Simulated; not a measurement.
# 8 CH4 in a periodic box: molecular dynamics

The plan is to see how the packed molecules move, order and perhaps react. The start is relaxed first. Runs: 300 steps of 0.5 fs under a Langevin thermostat at 350 K; 400 steps of 0.5 fs at constant energy, with velocities drawn for 350 K. The molecules were packed at random to 0.529 g/cm³.

Program: an electronic-structure code. Level of theory: DFT PBE+D3(BJ), plane waves, PAW, scalar-relativistic, no spin polarisation. These are calculated values, not measurements.

## 1. The starting structure

The cell holds 40 atoms (C8H32): a = 7.388 Å, b = 7.388 Å, c = 7.388 Å, α = 90.00°, β = 90.00°, γ = 90.00°.

Its coordinates follow in the input file.

## 2. Preparing the start

Contents of input.yaml:

```yaml
accuracy: low
crystal:
  lattice:
    - [7.387659, 0.0, 0.0]
    - [0.0, 7.387659, 0.0]
    - [0.0, 0.0, 7.387659]
  atoms:
    - { symbol: C, position: [0.0233618, 0.9134024, 0.5400768] }
    - { symbol: H, position: [0.0086465, 0.7960336, 0.6281885] }
    - { symbol: H, position: [0.0521558, 1.0328451, 0.6216855] }
    - { symbol: H, position: [-0.1017088, 0.9343128, 0.4647393] }
    - { symbol: H, position: [0.1343538, 0.8904181, 0.4456939] }
    - { symbol: C, position: [0.607841, 0.3104207, 0.8911661] }
    - { symbol: H, position: [0.4798985, 0.2449972, 0.857908] }
    - { symbol: H, position: [0.6037636, 0.3583602, 1.0305964] }
    - { symbol: H, position: [0.6296529, 0.4247, 0.8005012] }
    - { symbol: H, position: [0.7180492, 0.2136254, 0.8756588] }
    - { symbol: C, position: [0.8673312, 0.4107647, 0.5300249] }
    - { symbol: H, position: [0.9865798, 0.4780392, 0.5848843] }
    - { symbol: H, position: [0.9052789, 0.3332348, 0.4104225] }
    - { symbol: H, position: [0.766463, 0.5118565, 0.4931236] }
    - { symbol: H, position: [0.811003, 0.3199284, 0.6316691] }
    - { symbol: C, position: [0.3320705, 0.466142, 0.5547105] }
    - { symbol: H, position: [0.3029127, 0.3873313, 0.6759306] }
    - { symbol: H, position: [0.4178365, 0.3872927, 0.4642527] }
    - { symbol: H, position: [0.4017441, 0.5905287, 0.5925149] }
    - { symbol: H, position: [0.2057886, 0.4994155, 0.4861437] }
    - { symbol: C, position: [0.7258445, 0.8164089, 0.0616344] }
    - { symbol: H, position: [0.8375272, 0.8320725, 0.1566989] }
    - { symbol: H, position: [0.6146456, 0.9047647, 0.10143] }
    - { symbol: H, position: [0.6799453, 0.6762363, 0.0623694] }
    - { symbol: H, position: [0.7712599, 0.852562, -0.0739607] }
    - { symbol: C, position: [0.2678584, 0.5974959, 0.088324] }
    - { symbol: H, position: [0.1912232, 0.4784256, 0.1296151] }
    - { symbol: H, position: [0.2367583, 0.7097812, 0.1787698] }
    - { symbol: H, position: [0.2312719, 0.6340454, -0.0498107] }
    - { symbol: H, position: [0.4121802, 0.5677314, 0.0947219] }
    - { symbol: C, position: [0.5412779, 0.9072331, 0.6725021] }
    - { symbol: H, position: [0.54788, 1.0254573, 0.7604515] }
    - { symbol: H, position: [0.5921309, 0.7892062, 0.7448848] }
    - { symbol: H, position: [0.6237423, 0.9305887, 0.5524614] }
    - { symbol: H, position: [0.4013582, 0.8836803, 0.6322107] }
    - { symbol: C, position: [0.177078, 0.239519, 0.9172143] }
    - { symbol: H, position: [0.1689457, 0.3838497, 0.8879204] }
    - { symbol: H, position: [0.293893, 0.2133449, 1.0033816] }
    - { symbol: H, position: [0.1912554, 0.1644631, 0.7910349] }
    - { symbol: H, position: [0.0542177, 0.1964182, 0.9865204] }
basis:
  ecutwfc: 420.0
kpoints:
  mp_grid: { grid: [1, 1, 1] }
hamiltonian:
  xc: pbe
  dispersion: d3bj
scf:
  occupations: { method: fermi_dirac, width: 0.02 }
  lower_state_search: "off"
relax:
  f_tol: 0.3
  max_steps: 15
  adjacent_minimum: "off"
output:
  write_density: true
  write_potential: true
  elf: true
  volumetric_format: npy
```

Run with:

```
dft run input.yaml --threads 1 --pin off --max-ram 3072MiB --backend cpu --events-out ev --progress --plain --runs-dir out
```

What it wrote, shortened:

```text
Warning: RAYON_NUM_THREADS=1 ignored (pool sized by the plan → 1); use --threads N
[...]
Pseudopotentials: kind: paw
Pseudopotential: C, paw, valence charge 4, recommended cutoff 420 eV (normal), C.paw
Pseudopotential: H, paw, valence charge 1, recommended cutoff 420 eV (normal), H.paw
Functional definition: PBE
[...]
Crystal: 40 atoms, lattice volume = 403.200 Å³
Basis set: ecut = 420 eV, 7881 PW (Γ), exchange–correlation on 100×100×100 points (8 copies of the dense FFT grid, shifted against one another)
Bands: 72, of which v1, the nominal top of the filled ones, is band 32 counted from 1 (31 counted from 0)
Symmetry: 1 space group operations
Space group: P1 (ITA 1), of the structure as read, at distance tolerance 7.4e-5 Å
k-points: 1
[...]
SCF iter   1: F=—  HF=-2525.524205 eV  |F-HF|=—  |Δ(HF+E_count)|=         —  Δρ=2.90e-3  dr2=4.03e-2  ethr=1.77e-3  ⟨swp⟩=6.0  Hψ=348  notcnv=0  defer=20
[...]
relax step   1: F+E_penalty+E_count = -2525.52893727 eV  Δ(F+E_penalty+E_count) = +0.000e0 eV  max|allowed force component| = 4.356e-1 eV/Å  Δτ_max = 0.0000 Å  (6 SCF iters, dr2 threshold 1.00e-4 eV, accepted)
[...]
relax step   4: F+E_penalty+E_count = -2526.52080252 eV  Δ(F+E_penalty+E_count) = -1.855e-1 eV  max|allowed force component| = 2.161e-1 eV/Å  Δτ_max = 0.2000 Å  (7 SCF iters, accepted)
[...]
relax step   5: F+E_penalty+E_count = -2526.61751172 eV  Δ(F+E_penalty+E_count) = -9.671e-2 eV  max|allowed force component| = 3.689e-1 eV/Å  Δτ_max = 0.1943 Å  (7 SCF iters, accepted)
```

## 3. The output, continued: start relaxed

Output, continued:

```text
iter 1 solved again at ethr=1.24e-3 eV; its pass at ethr=3.10e-3 eV (dr2=7.96e-1 eV) is discarded
SCF iter   1: F=—  HF=-2526.858255 eV  |F-HF|=—  |Δ(HF+E_count)|=         —  Δρ=2.10e-2  dr2=8.35e-1  ethr=1.24e-3  ⟨swp⟩=1.0  Hψ=274  notcnv=0  defer=28
preconditioner: auto → Resta (q_TF=auto, 2.008 Å⁻¹)  ε∞=2.0  [insulator: Δε(μ)=7.447 eV  Ē_g=15.052 eV  σ=0.020 eV  W_gap=1.00  n_scr=56 (ndim 8)  ℏωp=14.8 eV  f_vac=0.149  D(μ)=0.00/eV (n_scr^D=0)  ε∞_Penn≈2.0]
SCF iter   2: F=—  HF=-2526.717577 eV  |F-HF|=—  |Δ(HF+E_count)|=   1.41e-1  Δρ=9.99e-3  dr2=1.60e-1  ethr=1.24e-3  ⟨swp⟩=3.0  Hψ=71  notcnv=0  defer=28
SCF iter   3: F=—  HF=-2526.703966 eV  |F-HF|=—  |Δ(HF+E_count)|=   1.36e-2  Δρ=1.08e-3  dr2=2.73e-3  ethr=2.50e-4  ⟨swp⟩=3.0  Hψ=80  notcnv=0  defer=32
SCF iter   4: F=—  HF=-2526.703825 eV  |F-HF|=—  |Δ(HF+E_count)|=   1.42e-4  Δρ=2.64e-4  dr2=2.57e-4  ethr=4.26e-6  ⟨swp⟩=2.0  Hψ=70  notcnv=0  defer=32
SCF iter   5: F=—  HF=-2526.703813 eV  |F-HF|=—  |Δ(HF+E_count)|=   1.11e-5  Δρ=5.11e-5  dr2=1.25e-5  ethr=4.01e-7  ⟨swp⟩=2.0  Hψ=70  notcnv=0  defer=32
SCF iter   6: F=—  HF=-2526.703796 eV  |F-HF|=—  |Δ(HF+E_count)|=   1.77e-5  Δρ=1.15e-5  dr2=5.93e-7  ethr=1.95e-8  ⟨swp⟩=2.0  Hψ=103  notcnv=0  defer=32
SCF iter   7: F=-2526.703796 eV  HF=-2526.703796 eV  |F-HF|=5.95e-9  |Δ(HF+E_count)|=   3.25e-7  Δρ=3.79e-6  dr2=5.75e-8  ethr=1.56e-10  ⟨swp⟩=9.0  Hψ=308  notcnv=0
SCF 6 converged in 7 iterations: F = -2526.703796 eV  dr2 = 5.75e-8
relax step   6: F+E_penalty+E_count = -2526.70379601 eV  Δ(F+E_penalty+E_count) = -8.628e-2 eV  max|allowed force component| = 4.885e-2 eV/Å  Δτ_max = 0.2000 Å  (7 SCF iters, accepted)
iter 1 solved again at ethr=1.18e-3 eV; its pass at ethr=3.10e-3 eV (dr2=7.55e-1 eV) is discarded
SCF iter   1: F=—  HF=-2526.887903 eV  |F-HF|=—  |Δ(HF+E_count)|=         —  Δρ=2.06e-2  dr2=7.93e-1  ethr=1.18e-3  ⟨swp⟩=1.0  Hψ=275  notcnv=0  defer=27
preconditioner: auto → Resta (q_TF=auto, 2.008 Å⁻¹)  ε∞=2.0  [insulator: Δε(μ)=7.391 eV  Ē_g=14.981 eV  σ=0.020 eV  W_gap=1.00  n_scr=56 (ndim 8)  ℏωp=14.8 eV  f_vac=0.143  D(μ)=0.00/eV (n_scr^D=0)  ε∞_Penn≈2.0]
SCF iter   2: F=—  HF=-2526.757188 eV  |F-HF|=—  |Δ(HF+E_count)|=   1.31e-1  Δρ=9.80e-3  dr2=1.54e-1  ethr=1.18e-3  ⟨swp⟩=3.0  Hψ=72  notcnv=0  defer=27
SCF iter   3: F=—  HF=-2526.743782 eV  |F-HF|=—  |Δ(HF+E_count)|=   1.34e-2  Δρ=9.76e-4  dr2=2.05e-3  ethr=2.41e-4  ⟨swp⟩=3.0  Hψ=80  notcnv=0  defer=32
SCF iter   4: F=—  HF=-2526.743778 eV  |F-HF|=—  |Δ(HF+E_count)|=   4.34e-6  Δρ=2.58e-4  dr2=2.59e-4  ethr=3.20e-6  ⟨swp⟩=2.0  Hψ=68  notcnv=0  defer=32
SCF iter   5: F=—  HF=-2526.743743 eV  |F-HF|=—  |Δ(HF+E_count)|=   3.50e-5  Δρ=4.73e-5  dr2=1.07e-5  ethr=4.04e-7  ⟨swp⟩=2.0  Hψ=68  notcnv=0  defer=32
SCF iter   6: F=—  HF=-2526.743776 eV  |F-HF|=—  |Δ(HF+E_count)|=   3.30e-5  Δρ=1.13e-5  dr2=6.16e-7  ethr=1.68e-8  ⟨swp⟩=2.0  Hψ=103  notcnv=0  defer=32
SCF iter   7: F=-2526.743776 eV  HF=-2526.743776 eV  |F-HF|=3.67e-9  |Δ(HF+E_count)|=   4.04e-7  Δρ=3.25e-6  dr2=3.63e-8  ethr=1.56e-10  ⟨swp⟩=9.0  Hψ=289  notcnv=0
SCF 7 converged in 7 iterations: F = -2526.743776 eV  dr2 = 3.63e-8
relax step   7: F+E_penalty+E_count = -2526.74377628 eV  Δ(F+E_penalty+E_count) = -3.998e-2 eV  max|allowed force component| = 2.685e-1 eV/Å  Δτ_max = 0.1910 Å  (7 SCF iters, accepted)
NSCF: frozen V_eff on 1 k-points
the band table was solved once a step of the walk had ended and its energy, with any forces and stress, was formed, with the checks that follow a solve (500 applications of the Hamiltonian). They found nothing against the state; the energy, forces and stress were not computed again (output.eigenvalues in the input reference)
SCF converged after 7 iterations
Free energy (F): -2526.743776 eV
Harris-Foulkes:  -2526.743776 eV  (|F-HF|=3.67e-9)
Internal energy: -2526.743776 eV  (E = F + TS)
E sigma→0 (E₀):  -2526.743776 eV
Fermi energy:    -1.856953 eV
--- Per-component energies (eV) ---
  E_band       = -520.100772
  E_kinetic    = 1173.865380
  E_local      = -2720.459786  (includes V_loc(G=0)·N_el)
  E_nonlocal   = 271.838478
  E_hartree    = 840.978008
  E_xc         = -674.156040
  E_vxc        = -848.473528  (∫ρ·V_xc dr)
  E_paw        = -814.391839  (= ΣΔE_a)
  E_vpaw       = -78.784115  (= ΣTr[D̂ρ^β])
  E_aug_tail   = -0.044711  (compensation charges beyond the density's cutoff)
  E_ewald      = -603.069468
  E_disp       = -1.303798  (pairwise vdW)
  E_smearing   = -0.000000  (= −TS)
  E_closure    = -0.000000  (closes the sum)
  Σ components = -2526.743776   (vs F -2526.743776, Δ=0.00e0)
--- Forces (eV/Å), atoms counted from 1 ---
  atom   1  C     -0.00600890    -0.00633654    -0.09506796
  atom   2  H      0.01344877    -0.00018579     0.00332201
  atom   3  H      0.00641126     0.00032637     0.00130231
  atom   4  H      0.05307233     0.00298989     0.02722367
  atom   5  H     -0.06751895     0.01561482     0.07347265
  atom   6  C     -0.02796555    -0.09736475     0.01013712
  atom   7  H      0.04334867     0.00851104     0.01616017
  atom   8  H      0.01145929    -0.00291646    -0.04181691
  atom   9  H      0.02307655     0.05449096    -0.00248470
  atom  10  H     -0.04183469     0.03625074     0.01265364
  atom  11  C     -0.00306803     0.02958932     0.00588297
  atom  12  H     -0.05002473    -0.04295362    -0.05577051
  atom  13  H     -0.00498857    -0.00572716     0.01607271
  atom  14  H      0.02267244    -0.02191813    -0.00384498
  atom  15  H      0.03707371     0.01936887    -0.03953260
  atom  16  C      0.07490768    -0.03811958    -0.03915170
  atom  17  H     -0.01417761     0.01090094    -0.00678085
  atom  18  H     -0.05590737     0.09787903     0.08151631
  atom  19  H     -0.06912762    -0.06238109    -0.06295654
  atom  20  H      0.05265637    -0.01441826     0.04008780
  atom  21  C     -0.00845157    -0.02570202    -0.09345297
  atom  22  H     -0.02368505    -0.01260396    -0.01468962
  atom  23  H      0.03872527    -0.04828409    -0.01576718
  atom  24  H      0.02678688     0.11661886    -0.00677690
  atom  25  H     -0.06093993    -0.01848713     0.16593215
  atom  26  C     -0.00489265    -0.02517890     0.10591425
  atom  27  H      0.12042809     0.08512398    -0.07227795
  atom  28  H      0.01552864    -0.13176441    -0.05745410
  atom  29  H     -0.01058299    -0.01130732     0.01234354
  atom  30  H     -0.10827576     0.07233221     0.01269217
  atom  31  C     -0.08587655    -0.09444252    -0.03975271
  atom  32  H     -0.02269338    -0.01906547    -0.04195447
  atom  33  H     -0.09233002     0.09779431    -0.09529229
  atom  34  H     -0.06155323    -0.03035412     0.20778261
  atom  35  H      0.26848786     0.03866249    -0.03397039
  atom  36  C      0.10338134     0.05829168     0.01459172
  atom  37  H      0.02899298    -0.06449517     0.03477806
  atom  38  H     -0.06529560     0.00115319    -0.08657647
  atom  39  H     -0.02683260     0.05433985     0.06397707
  atom  40  H     -0.02843370    -0.02621176    -0.00048586
  max |Σ_I F_I| component: 2.03e-5 eV/Å
--- Band table (eV) ---
  k-point 0: bands = ["-14.2326", "-13.8910", "-13.8738", "-13.8130", "-13.7498", "-13.7433", "-13.6755", "-13.6056", "-7.0289", "-6.9519", "-6.8281", "-6.7768", "-6.7511", "-6.5800", "-6.5101", "-6.4401", "-6.4013", "-6.3718", "-6.3262", "-6.1806", "-6.1478", "-6.0869", "-6.0573", "-5.9943", "-5.9624", "-5.8991", "-5.8394", "-5.7816", "-5.7021", "-5.6688", "-5.6125", "-5.5665", "1.8506", "4.0996", "4.1522", "4.2469", "4.3434", "4.4681", "4.6448", "4.7234", "4.9330", "5.0033", "5.0956", "5.1657", "5.4476", "5.6339", "5.7928", "6.0012", "6.2238", "6.4104", "6.6489", "6.7471", "7.1449", "7.2115", "7.4855", "7.6040", "7.7095", "7.9677", "8.1241", "8.2617", "8.3116", "8.6002", "8.6029", "8.8259", "9.0415", "9.1477", "9.4089", "9.6145", "9.6841", "9.8212", "9.9583", "10.0216"]
--- Relaxed structure (7 steps of the walk, 7 accepted, 0 SCFs on fresh bases) ---
  F+E_penalty+E_count = -2526.74377628 eV   max|allowed force component| = 2.685e-1 eV/Å
  atoms:
    - { symbol: C, position: [0.03417335997287221, 0.9250526173334402, 0.530198287044553] }
    - { symbol: H, position: [0.03847054347761572, 0.8196712379476934, 0.6344732976828098] }
    - { symbol: H, position: [0.06888388392342268, 1.0558929374846264, 0.5901769308056123] }
    - { symbol: H, position: [-0.10222335296440899, 0.932047068336134, 0.47297525019552644] }
    - { symbol: H, position: [0.13143515857657623, 0.8923849904236617, 0.42282822522303254] }
    - { symbol: C, position: [0.6476842331949859, 0.35016904789079856, 0.9329921560420568] }
    - { symbol: H, position: [0.5125317900671342, 0.3154100851565018, 0.8832050007780314] }
    - { symbol: H, position: [0.6433608198228852, 0.3659078230482082, 1.0805534609073666] }
    - { symbol: H, position: [0.6912505347082228, 0.47661924446557147, 0.8700814293144552] }
    - { symbol: H, position: [0.7434720487098209, 0.2426714892207972, 0.8975861858123151] }
    - { symbol: C, position: [0.8429854447342078, 0.3870934317920642, 0.46244109217755125] }
    - { symbol: H, position: [0.9303958692518961, 0.42663411493994174, 0.5756480140498456] }
    - { symbol: H, position: [0.9267970736727588, 0.33685680838321896, 0.3510291736628476] }
    - { symbol: H, position: [0.765426728469842, 0.5050511880634379, 0.41704404210225354] }
    - { symbol: H, position: [0.7496346608032216, 0.2808569112128657, 0.5069317405560144] }
    - { symbol: C, position: [0.34074376549120444, 0.4412059716628302, 0.5221973721355778] }
    - { symbol: H, position: [0.27582206176326673, 0.36164463492028753, 0.6289927437664738] }
    - { symbol: H, position: [0.39956028647514863, 0.34856513289016705, 0.42171410483908284] }
    - { symbol: H, position: [0.44782280325282553, 0.5246893707134292, 0.5817916655347211] }
    - { symbol: H, position: [0.24039072212902812, 0.5280654571050265, 0.45634743523270355] }
    - { symbol: C, position: [0.7597050148883155, 0.8357483769802446, 0.09656713275053759] }
    - { symbol: H, position: [0.8703271074444294, 0.8697795368121177, 0.188737060397258] }
    - { symbol: H, position: [0.6472110069032604, 0.9307328978777728, 0.11635793886583252] }
    - { symbol: H, position: [0.7136579560907783, 0.6971879761487968, 0.12379963288545283] }
    - { symbol: H, position: [0.8083310105566214, 0.8452503201597367, -0.043780921698225714] }
    - { symbol: C, position: [0.24238751533689643, 0.6602977435161067, 0.07479797283526715] }
    - { symbol: H, position: [0.12889136093792902, 0.5862263392060061, 0.1362017429590704] }
    - { symbol: H, position: [0.26116258307655754, 0.7899103632872552, 0.14521698989419057] }
    - { symbol: H, position: [0.21329901929358117, 0.6864600773978845, -0.06829021957347471] }
    - { symbol: H, position: [0.36623531649578855, 0.5789915004814747, 0.08546569763337902] }
    - { symbol: C, position: [0.5255280095553757, 0.9001644880778085, 0.6525295477114978] }
    - { symbol: H, position: [0.5617868426808279, 1.0267527155796274, 0.7204762706048372] }
    - { symbol: H, position: [0.6080416533571376, 0.789977800167305, 0.708807310250786] }
    - { symbol: H, position: [0.551393047791624, 0.9126246867366277, 0.5060263741395846] }
    - { symbol: H, position: [0.381469129446927, 0.8704709993054985, 0.6757091077672884] }
    - { symbol: C, position: [0.14900805230298741, 0.16193777594810785, 0.9838892476813655] }
    - { symbol: H, position: [0.1158233653038672, 0.2909427889753644, 0.9182664513801054] }
    - { symbol: H, position: [0.24482315744831237, 0.18594960497336852, 1.0951174484227268] }
    - { symbol: H, position: [0.21003704845627677, 0.06967884775719418, 0.8850704790871703] }
    - { symbol: H, position: [0.02557956709997803, 0.1013592976209973, 1.0380926281425171] }
```

Run time: 6.5 s. Hardware: 1 thread of AMD EPYC 9B45 (Zen 5), shared host; peak memory 0.47 GiB.

Relaxation path:

```csv
step,energy from step 1 (eV/cell),largest force component (eV/Å)
1,0.0000,0.4356
2,-0.5353,0.1507
3,-0.8063,0.3231
4,-0.9919,0.2161
5,-1.0886,0.3689
6,-1.1749,0.0488
7,-1.2148,0.2685
```

Step 1 is the start.

Largest move: H15, 1.07 Å.

[end of part 1 of 3]
